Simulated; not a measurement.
# VCuO3: a trial structure relaxed, part 2 of 4

Aim: relax VCuO3 from this start, hexagonal perovskite (2H) type (P6_3/mmc, No. 194), and see where it ends.

DFT PBE, scalar-relativistic, plane waves, PAW.

## Step 3: Coarse relaxation

Contents of input.yaml:

```yaml
crystal:
  lattice:
    - [5.9482294169, 0.0, 0.0]
    - [-2.9741147084, 5.1513177825, 0.0]
    - [0.0, 0.0, 5.0818798393]
  atoms:
    - { symbol: V, position: [0.3333333333, 0.6666666667, 0.75], spin: 3.15 }
    - { symbol: V, position: [0.6666666667, 0.3333333333, 0.25], spin: 3.15 }
    - { symbol: Cu, position: [0.0, 0.0, 0.5], spin: -0.14 }
    - { symbol: Cu, position: [0.0, 0.0, 0.0], spin: -0.14 }
    - { symbol: O, position: [0.146, 0.2919999999, 0.25], spin: -0.19 }
    - { symbol: O, position: [0.854, 0.146, 0.75], spin: -0.19 }
    - { symbol: O, position: [0.854, 0.7080000001, 0.75], spin: -0.19 }
    - { symbol: O, position: [0.146, 0.854, 0.25], spin: -0.19 }
    - { symbol: O, position: [0.7080000001, 0.854, 0.25], spin: -0.19 }
    - { symbol: O, position: [0.2919999999, 0.146, 0.75], spin: -0.19 }
basis:
  ecutwfc: 420
kpoints:
  mp_grid: { grid: [3, 3, 4] }
hamiltonian:
  xc: pbe
scf:
  occupations: { method: gaussian, width: 0.1 }
  lower_state_search: "off"
output:
  forces: true
  stress: true
  eigenvalues: true
  populations: true
magnetization:
  spin_polarized: true
relax:
  adjacent_minimum: "off"
  f_tol: 0.04
  max_steps: 70
  cell: { stress_tol: 0.4 }
```

Run with:

```sh
dft run input.yaml --threads 1 --pin off --max-ram 2560MiB --backend cpu --events-out ev --progress --plain --runs-dir out
```

The log of the run:

```text
Warning: RAYON_NUM_THREADS=1 ignored (pool sized by the plan → 1); use --threads N
Engine: dft, aarch64-unknown-linux-gnu
Pseudopotentials: kind: paw
Pseudopotential: V, paw, valence charge 13, recommended cutoff 420 eV (normal), V.paw
Pseudopotential: Cu, paw, valence charge 19, recommended cutoff 420 eV (normal), Cu.paw
Pseudopotential: O, paw, valence charge 6, recommended cutoff 420 eV (normal), O.paw
Functional definition: PBE
  parameter kappa = 0.804
  parameter beta = 0.06672455060314922
  exchange = pbe_x(kappa = kappa, mu = beta*pi^2/3)
  correlation = pbe_c(beta = beta)
Crystal: 10 atoms, lattice volume = 155.715 Å³
Basis set: ecut = 420 eV, 3053 PW (Γ), exchange–correlation on 80×80×72 points (8 copies of the dense FFT grid, shifted against one another)
Bands: 65, of which v1, the nominal top of the filled ones, is band 50 counted from 1 (49 counted from 0)
Symmetry: 24 space group operations
Space group: P63/mmc (ITA 194), of the structure as read, at distance tolerance 5.4e-5 Å
Magnetic group: BNS 194.263 (UNI 1493), of the structure as read, at distance tolerance 5.4e-5 Å
k-points: 9 of 36
Non-local potential: V, projectors of the file, l = 0: 3, l = 1: 2, l = 2: 3, l = 3: 1
Non-local potential: Cu, projectors of the file, l = 0: 3, l = 1: 2, l = 2: 3, l = 3: 1
Non-local potential: O, projectors of the file, l = 0: 2, l = 1: 2, l = 2: 1
PAW form: soft (Blöchl's): semilocal exchange-correlation on the pseudo side does not see the compensation charge
PAW one-centre angular grid: V, 590 points (default); XC on 64 Gauss nodes
PAW one-centre angular grid: Cu, 590 points (default); XC on 64 Gauss nodes
PAW one-centre angular grid: O, 110 points (default); XC on 64 Gauss nodes
Initial density: superposition of atomic densities (chi_scale 0.1, normalization cell, long waves kept (reshape's long-wave potential 0.04 eV rms))
Starting moments: Σ|m| = 7.72 μB on 10 of 10 sites
Initial wavefunctions: pseudopotential atomic-orbital guess
Functional: x = pbe(κ = 0.804, μ = 0.2195149727645171), c = pbe(β = 0.06672455060314922)
SCF iter   1: F=—  HF=-22476.854786 eV  |F-HF|=—  |Δ(HF+E_count)|=         —  Δρ=2.18e-1 (↑1.86e-1 ↓2.18e-1)  dr2=3.86e2  dr2_m=7.32e-1  M=3.191 μB ∫|m|=6.599 μB  β_m=0.30  ethr=3.10e-3  ⟨swp⟩=5.4  Hψ=3987  notcnv=0  defer=5
preconditioner: auto → Kerker (q_TF=auto, 2.534 Å⁻¹)  [metal: Δε(μ)=0.004 eV  Ē_g=7.066 eV  σ=0.100 eV  W_gap=0.02  n_scr=46 (ndim 8)  ℏωp=24.5 eV  f_vac=0.010  D(μ)=27.87/eV (n_scr^D=476)]
spin=Collinear: Kerker preconditioning applied to the charge; magnetization (m = ρ↑ − ρ↓) channel mixes plain (no charge-response kernel on spin).
SCF iter   2: F=—  HF=-22490.935113 eV  |F-HF|=—  |Δ(HF+E_count)|=    1.41e1  Δρ=2.56e-1 (↑2.56e-1 ↓1.06e-1)  dr2=2.54e2  dr2_m=1.43e1  M=0.000 μB ∫|m|=0.505 μB  β_m=0.30  ethr=3.10e-3  ⟨swp⟩=4.3  Hψ=2792  notcnv=0  defer=56
preconditioner: auto → Resta (q_TF=auto, 2.534 Å⁻¹)  ε∞=5.9  [insulator: Δε(μ)=2.173 eV  Ē_g=11.090 eV  σ=0.100 eV  W_gap=1.00  n_scr=46 (ndim 8)  ℏωp=24.5 eV  f_vac=0.006  D(μ)=0.00/eV (n_scr^D=0)  ε∞_Penn≈5.9]
spin=Collinear: Resta preconditioning applied to the charge; magnetization (m = ρ↑ − ρ↓) channel mixes plain (no charge-response kernel on spin).
SCF iter   3: F=—  HF=-22464.094262 eV  |F-HF|=—  |Δ(HF+E_count)|=    2.68e1  Δρ=1.47e-1 (↑1.47e-1 ↓7.17e-2)  dr2=1.11e2  dr2_m=4.08e0  M=0.124 μB ∫|m|=2.626 μB  β_m=0.30  ethr=3.10e-3  ⟨swp⟩=3.6  Hψ=2613  notcnv=0  defer=87
SCF iter   4: F=—  HF=-22463.072115 eV  |F-HF|=—  |Δ(HF+E_count)|=    1.02e0  Δρ=1.37e-1 (↑1.37e-1 ↓9.25e-2)  dr2=5.07e1  dr2_m=8.81e0  M=8.000 μB ∫|m|=8.663 μB  β_m=0.30  ethr=3.10e-3  ⟨swp⟩=3.0  Hψ=2384  notcnv=0  defer=61
SCF iter   5: F=—  HF=-22461.872575 eV  |F-HF|=—  |Δ(HF+E_count)|=    1.20e0  Δρ=7.00e-2 (↑7.00e-2 ↓5.03e-2)  dr2=1.22e1  dr2_m=2.68e0  M=7.294 μB ∫|m|=8.027 μB  β_m=0.30  ethr=3.10e-3  ⟨swp⟩=2.2  Hψ=1899  notcnv=0  defer=93
SCF iter   6: F=—  HF=-22462.250721 eV  |F-HF|=—  |Δ(HF+E_count)|=   3.78e-1  Δρ=7.63e-2 (↑7.63e-2 ↓4.29e-2)  dr2=2.85e1  dr2_m=1.52e0  M=2.480 μB ∫|m|=5.172 μB  β_m=0.30  ethr=3.10e-3  ⟨swp⟩=2.3  Hψ=1492  notcnv=0  defer=108
SCF iter   7: F=—  HF=-22462.042612 eV  |F-HF|=—  |Δ(HF+E_count)|=   2.08e-1  Δρ=3.63e-2 (↑3.63e-2 ↓3.61e-2)  dr2=1.05e1  dr2_m=1.42e-1  M=3.438 μB ∫|m|=6.144 μB  β_m=0.30  ethr=3.10e-3  ⟨swp⟩=2.1  Hψ=1451  notcnv=0  defer=90
SCF iter   8: F=—  HF=-22461.864579 eV  |F-HF|=—  |Δ(HF+E_count)|=   1.78e-1  Δρ=2.17e-2 (↑2.17e-2 ↓1.93e-2)  dr2=2.62e-1  dr2_m=5.15e-1  M=5.157 μB ∫|m|=7.127 μB  β_m=0.30  ethr=3.10e-3  ⟨swp⟩=2.3  Hψ=1307  notcnv=0  defer=75
SCF iter   9: F=—  HF=-22461.989274 eV  |F-HF|=—  |Δ(HF+E_count)|=   1.25e-1  Δρ=2.38e-2 (↑2.38e-2 ↓1.40e-2)  dr2=3.17e-1  dr2_m=4.86e-1  M=5.562 μB ∫|m|=7.387 μB  β_m=0.30  ethr=2.62e-4  ⟨swp⟩=1.5  Hψ=1251  notcnv=0  defer=69
SCF iter  10: F=—  HF=-22462.076166 eV  |F-HF|=—  |Δ(HF+E_count)|=   8.69e-2  Δρ=1.63e-2 (↑1.63e-2 ↓1.24e-2)  dr2=2.97e-1  dr2_m=2.42e-1  M=5.625 μB ∫|m|=7.359 μB  β_m=0.30  ethr=2.62e-4  ⟨swp⟩=2.2  Hψ=1645  notcnv=0  defer=69
Mixer restart at iter 10: flushing history
spin-set hold released at iteration 10 (site moments contracting): the magnetisation degrees of freedom join the quasi-Newton model from the next iteration; the mixer history was flushed
SCF iter  11: F=—  HF=-22462.221001 eV  |F-HF|=—  |Δ(HF+E_count)|=   1.45e-1  Δρ=2.90e-2 (↑2.90e-2 ↓2.11e-2)  dr2=4.62e0  dr2_m=1.59e-1  M=4.214 μB ∫|m|=6.592 μB  β_m=0.13  ethr=2.62e-4  ⟨swp⟩=2.1  Hψ=1933  notcnv=0  defer=65  recentre
SCF iter  12: F=—  HF=-22462.110999 eV  |F-HF|=—  |Δ(HF+E_count)|=   1.10e-1  Δρ=2.04e-2 (↑2.04e-2 ↓1.18e-2)  dr2=7.23e-1  dr2_m=2.91e-1  M=5.821 μB ∫|m|=7.523 μB  β_m=0.03  ethr=2.62e-4  ⟨swp⟩=2.0  Hψ=1716  notcnv=0  defer=68
SCF iter  13: F=—  HF=-22462.102177 eV  |F-HF|=—  |Δ(HF+E_count)|=   8.82e-3  Δρ=9.26e-3 (↑9.26e-3 ↓8.06e-3)  dr2=1.65e-2  dr2_m=1.03e-1  M=5.426 μB ∫|m|=7.280 μB  β_m=0.04  ethr=2.62e-4  ⟨swp⟩=1.0  Hψ=1178  notcnv=0  defer=58
SCF iter  14: F=—  HF=-22462.130676 eV  |F-HF|=—  |Δ(HF+E_count)|=   2.85e-2  Δρ=5.93e-3 (↑5.20e-3 ↓5.93e-3)  dr2=2.40e-2  dr2_m=3.77e-2  M=5.308 μB ∫|m|=7.226 μB  β_m=0.10  ethr=1.65e-5  ⟨swp⟩=1.3  Hψ=1116  notcnv=0  defer=58
SCF iter  15: F=—  HF=-22462.170456 eV  |F-HF|=—  |Δ(HF+E_count)|=   3.98e-2  Δρ=2.24e-3 (↑2.24e-3 ↓7.05e-4)  dr2=2.63e-3  dr2_m=2.48e-3  M=5.403 μB ∫|m|=7.353 μB  β_m=0.38  ethr=1.65e-5  ⟨swp⟩=2.0  Hψ=1959  notcnv=0  defer=60
SCF iter  16: F=—  HF=-22462.172480 eV  |F-HF|=—  |Δ(HF+E_count)|=   2.02e-3  Δρ=1.93e-3 (↑1.93e-3 ↓3.68e-4)  dr2=5.74e-3  dr2_m=1.35e-3  M=5.415 μB ∫|m|=7.388 μB  β_m=0.60  ethr=2.63e-6  ⟨swp⟩=1.8  Hψ=1376  notcnv=0  defer=60
SCF iter  17: F=—  HF=-22462.173555 eV  |F-HF|=—  |Δ(HF+E_count)|=   1.07e-3  Δρ=1.13e-3 (↑1.13e-3 ↓3.96e-4)  dr2=1.45e-3  dr2_m=5.93e-4  M=5.357 μB ∫|m|=7.405 μB  β_m=0.80  ethr=2.63e-6  ⟨swp⟩=1.7  Hψ=1127  notcnv=0  defer=60
SCF iter  18: F=—  HF=-22462.174235 eV  |F-HF|=—  |Δ(HF+E_count)|=   6.81e-4  Δρ=5.80e-4 (↑5.80e-4 ↓5.22e-4)  dr2=2.28e-4  dr2_m=3.97e-4  M=5.277 μB ∫|m|=7.436 μB  β_m=0.88  ethr=1.45e-6  ⟨swp⟩=2.1  Hψ=1791  notcnv=0  defer=60
SCF iter  19: F=—  HF=-22462.174616 eV  |F-HF|=—  |Δ(HF+E_count)|=   3.81e-4  Δρ=6.13e-4 (↑6.13e-4 ↓2.06e-4)  dr2=3.69e-4  dr2_m=1.92e-4  M=5.204 μB ∫|m|=7.518 μB  β_m=0.51  ethr=2.28e-7  ⟨swp⟩=2.0  Hψ=1919  notcnv=0  defer=60
SCF iter  20: F=—  HF=-22462.174831 eV  |F-HF|=—  |Δ(HF+E_count)|=   2.15e-4  Δρ=2.63e-4 (↑2.63e-4 ↓2.43e-4)  dr2=9.12e-5  dr2_m=6.73e-5  M=5.102 μB ∫|m|=7.594 μB  β_m=0.78  ethr=2.28e-7  ⟨swp⟩=2.0  Hψ=1884  notcnv=0  defer=60
SCF iter  21: F=—  HF=-22462.174959 eV  |F-HF|=—  |Δ(HF+E_count)|=   1.29e-4  Δρ=3.85e-4 (↑3.85e-4 ↓3.10e-4)  dr2=5.43e-4  dr2_m=3.82e-5  M=5.036 μB ∫|m|=7.661 μB  β_m=0.78  ethr=9.12e-8  ⟨swp⟩=2.0  Hψ=1935  notcnv=0  defer=65
SCF iter  22: F=—  HF=-22462.174955 eV  |F-HF|=—  |Δ(HF+E_count)|=   4.79e-6  Δρ=1.36e-4 (↑1.36e-4 ↓9.28e-5)  dr2=3.11e-5  dr2_m=1.28e-5  M=5.010 μB ∫|m|=7.673 μB  β_m=0.75  ethr=9.12e-8  ⟨swp⟩=2.0  Hψ=1652  notcnv=0  defer=65
SCF iter  23: F=—  HF=-22462.174968 eV  |F-HF|=—  |Δ(HF+E_count)|=   1.36e-5  Δρ=4.97e-5 (↑4.97e-5 ↓3.84e-5)  dr2=4.34e-6  dr2_m=1.75e-6  M=4.988 μB ∫|m|=7.698 μB  β_m=0.86  ethr=3.11e-8  ⟨swp⟩=2.0  Hψ=1809  notcnv=0  defer=65
SCF iter  24: F=—  HF=-22462.174971 eV  |F-HF|=—  |Δ(HF+E_count)|=   2.86e-6  Δρ=2.75e-5 (↑2.75e-5 ↓2.37e-5)  dr2=2.10e-6  dr2_m=5.64e-7  M=4.978 μB ∫|m|=7.706 μB  β_m=0.93  ethr=4.34e-9  ⟨swp⟩=2.0  Hψ=1875  notcnv=0  defer=65
SCF iter  25: F=—  HF=-22462.174972 eV  |F-HF|=—  |Δ(HF+E_count)|=   7.07e-7  Δρ=1.52e-5 (↑1.52e-5 ↓8.97e-6)  dr2=7.73e-7  dr2_m=1.11e-7  M=4.971 μB ∫|m|=7.713 μB  β_m=0.91  ethr=2.10e-9  ⟨swp⟩=2.1  Hψ=1758  notcnv=0  defer=65
SCF iter  26: F=—  HF=-22462.174972 eV  |F-HF|=—  |Δ(HF+E_count)|=   4.91e-8  Δρ=1.63e-5 (↑1.63e-5 ↓1.38e-5)  dr2=1.24e-6  dr2_m=9.90e-8  M=4.969 μB ∫|m|=7.716 μB  β_m=0.88  ethr=7.73e-10  ⟨swp⟩=2.0  Hψ=1657  notcnv=0  defer=65
SCF iter  27: F=—  HF=-22462.174972 eV  |F-HF|=—  |Δ(HF+E_count)|=   6.50e-9  Δρ=1.27e-5 (↑1.27e-5 ↓1.03e-5)  dr2=7.19e-7  dr2_m=5.70e-8  M=4.969 μB ∫|m|=7.715 μB  β_m=0.69  ethr=7.73e-10  ⟨swp⟩=1.0  Hψ=1102  notcnv=0  defer=65
SCF iter  28: F=-22462.174972 eV  HF=-22462.174972 eV  |F-HF|=2.07e-8  |Δ(HF+E_count)|=   2.38e-8  Δρ=2.38e-6 (↑2.38e-6 ↓1.69e-6)  dr2=2.14e-8  dr2_m=2.73e-9  M=4.969 μB ∫|m|=7.715 μB  ethr=1.00e-10  ⟨swp⟩=8.4  Hψ=4153  notcnv=0
SCF 1 converged in 28 iterations: F = -22462.174972 eV  dr2 = 2.14e-8
relax step   1: F+E_penalty+E_count = -22462.17497170 eV  Δ(F+E_penalty+E_count) = +0.000e0 eV  max|allowed force component| = 2.237e-1 eV/Å  Δτ_max = 0.0000 Å  P = -15.036 GPa  Ω = 155.715 Å³  (28 SCF iters, dr2 threshold 1.00e-7 eV, accepted)
[... from here on, the SCF cycles and remarks between the steps are left out ...]
relax step   2: F+E_penalty+E_count = -22464.16385268 eV  Δ(F+E_penalty+E_count) = -1.989e0 eV  max|allowed force component| = 5.238e-1 eV/Å  Δτ_max = 0.0693 Å  P = -14.141 GPa  Ω = 139.040 Å³  energy of the carried Pulay correction = +5.623e-2 eV  (16 SCF iters, dr2 threshold 1.00e-6 eV, accepted)
relax step   3: F+E_penalty+E_count = -22466.00219583 eV  Δ(F+E_penalty+E_count) = -1.838e0 eV  max|allowed force component| = 8.183e-1 eV/Å  Δτ_max = 0.0706 Å  P = -11.037 GPa  Ω = 123.529 Å³  energy of the carried Pulay correction = +1.146e-1 eV  (15 SCF iters, dr2 threshold 1.00e-6 eV, accepted)
relax step   4: F+E_penalty+E_count = -22467.42282308 eV  Δ(F+E_penalty+E_count) = -1.421e0 eV  max|allowed force component| = 5.740e-1 eV/Å  Δτ_max = 0.0899 Å  P = -5.592 GPa  Ω = 109.885 Å³  energy of the carried Pulay correction = +1.716e-1 eV  (15 SCF iters, dr2 threshold 1.00e-6 eV, accepted)
relax step   5: F+E_penalty+E_count = -22467.72462705 eV  Δ(F+E_penalty+E_count) = -3.018e-1 eV  max|allowed force component| = 4.846e-1 eV/Å  Δτ_max = 0.0945 Å  P = +6.349 GPa  Ω = 98.263 Å³  energy of the carried Pulay correction = +2.249e-1 eV  (12 SCF iters, dr2 threshold 1.00e-6 eV, accepted)
relax step   6: F+E_penalty+E_count = -22467.82460232 eV  Δ(F+E_penalty+E_count) = -9.998e-2 eV  max|allowed force component| = 1.845e-2 eV/Å  Δτ_max = 0.0432 Å  P = -0.496 GPa  Ω = 103.528 Å³  energy of the carried Pulay correction = +2.002e-1 eV  (12 SCF iters, dr2 threshold 1.00e-6 eV, accepted)
relax step   7: F+E_penalty+E_count = -22467.86146918 eV  Δ(F+E_penalty+E_count) = -3.687e-2 eV  max|allowed force component| = 4.491e-2 eV/Å  Δτ_max = 0.0078 Å  P = +0.139 GPa  Ω = 103.514 Å³  energy of the carried Pulay correction = +2.002e-1 eV  (10 SCF iters, dr2 threshold 1.00e-6 eV, accepted)
relax step   8: F+E_penalty+E_count = -22467.88072509 eV  Δ(F+E_penalty+E_count) = -1.926e-2 eV  max|allowed force component| = 4.899e-2 eV/Å  Δτ_max = 0.0095 Å  P = +0.311 GPa  Ω = 103.879 Å³  energy of the carried Pulay correction = +1.985e-1 eV  (11 SCF iters, dr2 threshold 1.00e-6 eV, accepted)
relax step   9: F+E_penalty+E_count = -22467.88036344 eV  Δ(F+E_penalty+E_count) = +3.616e-4 eV  max|allowed force component| = 1.061e-2 eV/Å  Δτ_max = 0.0022 Å  P = -0.063 GPa  Ω = 104.041 Å³  energy of the carried Pulay correction = +1.978e-1 eV  (9 SCF iters, dr2 threshold 4.44e-7 eV, accepted)
relax step  10: F+E_penalty+E_count = -22467.84396908 eV  Δ(F+E_penalty+E_count) = +3.639e-2 eV  max|allowed force component| = 1.131e-2 eV/Å  Δτ_max = 0.0000 Å  P = -0.634 GPa  Ω = 104.041 Å³  stress off target by 7.78e-1 GPa  SCF on the basis re-selected at this cell (its energy is not comparable with the rows above)  (9 SCF iters)
relax step  11: F+E_penalty+E_count = -22467.84678085 eV  Δ(F+E_penalty+E_count) = -2.812e-3 eV  max|allowed force component| = 3.647e-3 eV/Å  Δτ_max = 0.0006 Å  P = +0.013 GPa  Ω = 103.699 Å³  energy of the carried Pulay correction = +1.557e-3 eV  (9 SCF iters, dr2 threshold 1.00e-6 eV, accepted)
relax step  12: F+E_penalty+E_count = -22467.84495690 eV  Δ(F+E_penalty+E_count) = +1.824e-3 eV  max|allowed force component| = 3.232e-3 eV/Å  Δτ_max = 0.0000 Å  P = -0.011 GPa  Ω = 103.699 Å³  stress off target by 1.99e-2 GPa  SCF on the basis re-selected at this cell (its energy is not comparable with the rows above)  (6 SCF iters)
basis re-selected at this cell: Δ(F+E_penalty+E_count) = +1.824e-3 eV, ΔP = -0.024 GPa vs the last step (what re-selecting the basis moved, of the pressure what is left beyond the Pulay correction that the steps carried, after the strain that the cell walked since its last selection, with what the two solves' SCF thresholds leave and, on support functions, any second-order correction that the steps lacked; it is no measure of the basis error at this ecutwfc). This SCF's stress stands 1.99e-2 GPa from its target on what of the cell is left free (relax.cell.stress_tol is 4.00e-1 GPa) and its largest allowed force component is 3.23e-3 eV/Å (relax.f_tol is 4.00e-2 eV/Å): within both
SCF converged after 6 iterations
Magnetization: 4.0733 μB (52.0367 up, 47.9633 down)
Absolute magnetization: 5.9553 μB (∫|ρ↑−ρ↓|, with the PAW one-centre terms)
Spin contamination: 0.6570 ħ² per cell (⟨S²⟩ above its minimum at these occupations)
Per-site moments (μB) at R_I (Å): [(2.111189120120758, 0.9823923008391185), (2.1111891201207573, 0.9823923008391183), (-0.16751068814132178, 0.7987496045824469), (-0.1675106881413218, 0.7987496045824468), (-0.09337495274658332, 0.7987496045824469), (-0.09337495274658318, 0.7987496045824469), (-0.09337495274658308, 0.7987496045824469), (-0.09337495274658335, 0.798749604582447), (-0.09337495274658324, 0.7987496045824473), (-0.09337495274658308, 0.7987496045824468)]
Free energy (F): -22467.844957 eV
Harris-Foulkes:  -22467.844957 eV  (|F-HF|=1.03e-9)
Internal energy: -22467.808953 eV  (E = F + TS)
E sigma→0 (E₀):  -22467.826955 eV
Entropy (-TS):   -0.036004 eV (-3.600 meV/atom)
Fermi energy:    11.177760 eV
--- Per-component energies (eV) ---
  E_band       = -1325.128310
  E_kinetic    = 2292.907393
  E_local      = -14548.324825  (includes V_loc(G=0)·N_el)
  E_nonlocal   = 970.862846
  E_hartree    = 6274.769448
  E_xc         = -874.927235
  E_vxc        = -1116.314539  (∫ρ·V_xc dr)
  E_paw        = -6478.661847  (= ΣΔE_a)
  E_vpaw       = -1473.814464  (= ΣTr[D̂ρ^β])
  E_aug_tail   = 0.015261  (compensation charges beyond the density's cutoff)
  E_ewald      = -10104.449994
  E_smearing   = -0.036004  (= −TS)
  E_closure    = 0.000000  (closes the sum)
  Σ components = -22467.844957   (vs F -22467.844957, Δ=0.00e0)
--- Forces (eV/Å), atoms counted from 1 ---
  atom   1  V      0.00000000    -0.00000000     0.00000000
  atom   2  V      0.00000000     0.00000000     0.00000000
  atom   3  Cu     0.00000000    -0.00000000     0.00000000
  atom   4  Cu     0.00000000    -0.00000000     0.00000000
  atom   5  O      0.00000000     0.00323240     0.00000000
  atom   6  O     -0.00279934     0.00161620     0.00000000
  atom   7  O     -0.00000000    -0.00323240     0.00000000
  atom   8  O      0.00279934    -0.00161620     0.00000000
  atom   9  O     -0.00279934    -0.00161620     0.00000000
  atom  10  O      0.00279934     0.00161620     0.00000000
  max |Σ_I F_I| component: 2.13e-17 eV/Å
--- Stress (GPa, compression-positive) ---
       -0.019859       0.000000       0.000000
        0.000000      -0.019859       0.000000
        0.000000       0.000000       0.007486
  P = ⅓ Tr σ = -0.0107 GPa (-0.107 kbar)
--- Band table (eV; the first three rows and the last of 18) ---
  k-point 0 ↑: bands = ["-102.3725", "-102.3695", "-59.8653", "-59.8235", "-59.6733", "-59.6733", "-59.6691", "-59.6691", "-54.4816", "-54.4803", "-28.3223", "-28.3223", "-28.3168", "-28.3168", "-28.2576", "-28.2456", "-8.8001", "-7.8729", "-6.3471", "-6.3471", "-6.3216", "-6.3216", "3.4051", "4.0228", "4.7633", "4.7918", "4.7918", "5.7872", "5.7872", "6.4070", "6.4070", "7.2506", "7.2506", "7.5136", "7.5136", "7.7030", "7.7030", "7.9782", "8.1464", "8.4982", "9.0836", "9.0836", "9.9015", "10.0536", "10.0536", "10.2557", "10.6526", "10.6526", "10.7739", "10.7739", "11.0294", "11.0294", "11.0357", "11.0756", "11.0756", "11.5125", "11.7525", "11.7525", "12.2778", "12.2778", "13.6552", "16.2081", "18.6615", "20.9647", "21.3318"]
[... 3 lines left out ...]
--- Relaxed structure (10 steps of the walk, 10 accepted, 2 SCFs on fresh bases) ---
  F+E_penalty+E_count = -22467.84495690 eV   max|allowed force component| = 3.232e-3 eV/Å   (the final SCF, on the basis selected at the relaxed cell)
  cell:  # Å, volume = 103.6988 Å³
    - [4.762371701312808, -2.3112598902300915e-11, 0.0]
    - [-2.381185850636388, 4.124334875612565, 0.0]
    - [0.0, 0.0, 5.279546042246019]
  atoms:
    - { symbol: V, position: [0.33333333333333326, 0.6666666666666667, 0.75] }
    - { symbol: V, position: [0.6666666666666667, 0.33333333333333337, 0.25] }
    - { symbol: Cu, position: [-2.8498427651145587e-19, -6.829778705637057e-19, 0.5] }
    - { symbol: Cu, position: [-2.849842765114558e-19, -6.829778705637057e-19, 7.966471788560932e-35] }
    - { symbol: O, position: [0.1717643561131059, 0.3435287122262118, 0.25] }
    - { symbol: O, position: [0.8282356438868941, 0.17176435611310592, 0.75] }
    - { symbol: O, position: [0.8282356438868941, 0.6564712877737883, 0.75] }
    - { symbol: O, position: [0.1717643561131058, 0.828235643886894, 0.25] }
    - { symbol: O, position: [0.6564712877737879, 0.828235643886894, 0.25] }
    - { symbol: O, position: [0.3435287122262118, 0.1717643561131059, 0.75] }
--- Löwdin populations: 10 sites ---
  site symbol       q [e]    m [muB]
     0      V     11.7566     2.5131
     1      V     11.7566     2.5131
     2     Cu     17.7473    -0.1398
     3     Cu     17.7473    -0.1398
     4      O      6.7490    -0.1150
     5      O      6.7490    -0.1150
     6      O      6.7490    -0.1150
     7      O      6.7490    -0.1150
     8      O      6.7490    -0.1150
     9      O      6.7490    -0.1150
  spilling = 0.004984 (of n_electrons = 100.000000)
```

It took 3.7 min on 1 thread of Arm Neoverse V1, shared host; peak memory 0.54 GiB.

The steps of the relaxation:

```
step  E - E(step 1) (eV/cell)  largest force component (eV/Å)  pressure (GPa)  volume (Å³)
   1                   0.0000                          0.2237          -15.04       155.71
   2                  -1.9889                          0.5238          -14.14       139.04
   3                  -3.8272                          0.8183          -11.04       123.53
   4                  -5.2479                          0.5740           -5.59       109.88
   5                  -5.5497                          0.4847            6.35        98.26
   6                  -5.6496                          0.0185           -0.50       103.53
   7                  -5.6865                          0.0449            0.14       103.51
   8                  -5.7058                          0.0490            0.31       103.88
   9                  -5.7054                          0.0106           -0.06       104.04
  10                  -5.6690                          0.0113           -0.63       104.04
  11                  -5.6718                          0.0036            0.01       103.70
  12                  -5.6700                          0.0032           -0.01       103.70
```

Step 1 is the start. Steps 10, 12 each repeat the geometry before them on a plane-wave basis chosen anew, so the energy can jump there without any move.

|  | before | after | change |
| --- | --- | --- | --- |
| a (Å) | 5.948 | 4.762 | -19.9 % |
| b (Å) | 5.948 | 4.762 | -19.9 % |
| c (Å) | 5.082 | 5.280 | +3.9 % |
| volume (Å³/atom) | 15.57 | 10.37 | -33.4 % |
| shortest distance (Å) | 1.969 | 1.936 | -1.7 % |
| space group (0.01 Å) | P6_3/mmc | P6_3/mmc | same |

The run keeps the 24 symmetry operations of the start, so it could not have lowered the symmetry.

Site by site:

| atom | moment in the atom's sphere (μB) | Löwdin electrons |
| --- | --- | --- |
| V1 | 2.11 | 11.76 |
| V2 | 2.11 | 11.76 |
| Cu3 | -0.17 | 17.75 |
| Cu4 | -0.17 | 17.75 |
| O5 | -0.09 | 6.75 |
| O6 | -0.09 | 6.75 |
| O7 | -0.09 | 6.75 |
| O8 | -0.09 | 6.75 |
| O9 | -0.09 | 6.75 |
| O10 | -0.09 | 6.75 |

The Löwdin counts miss 0.50 of the 100 electrons, which the atomic orbitals do not span, so they are no charges.

(Part 2 of 4 ends here.)
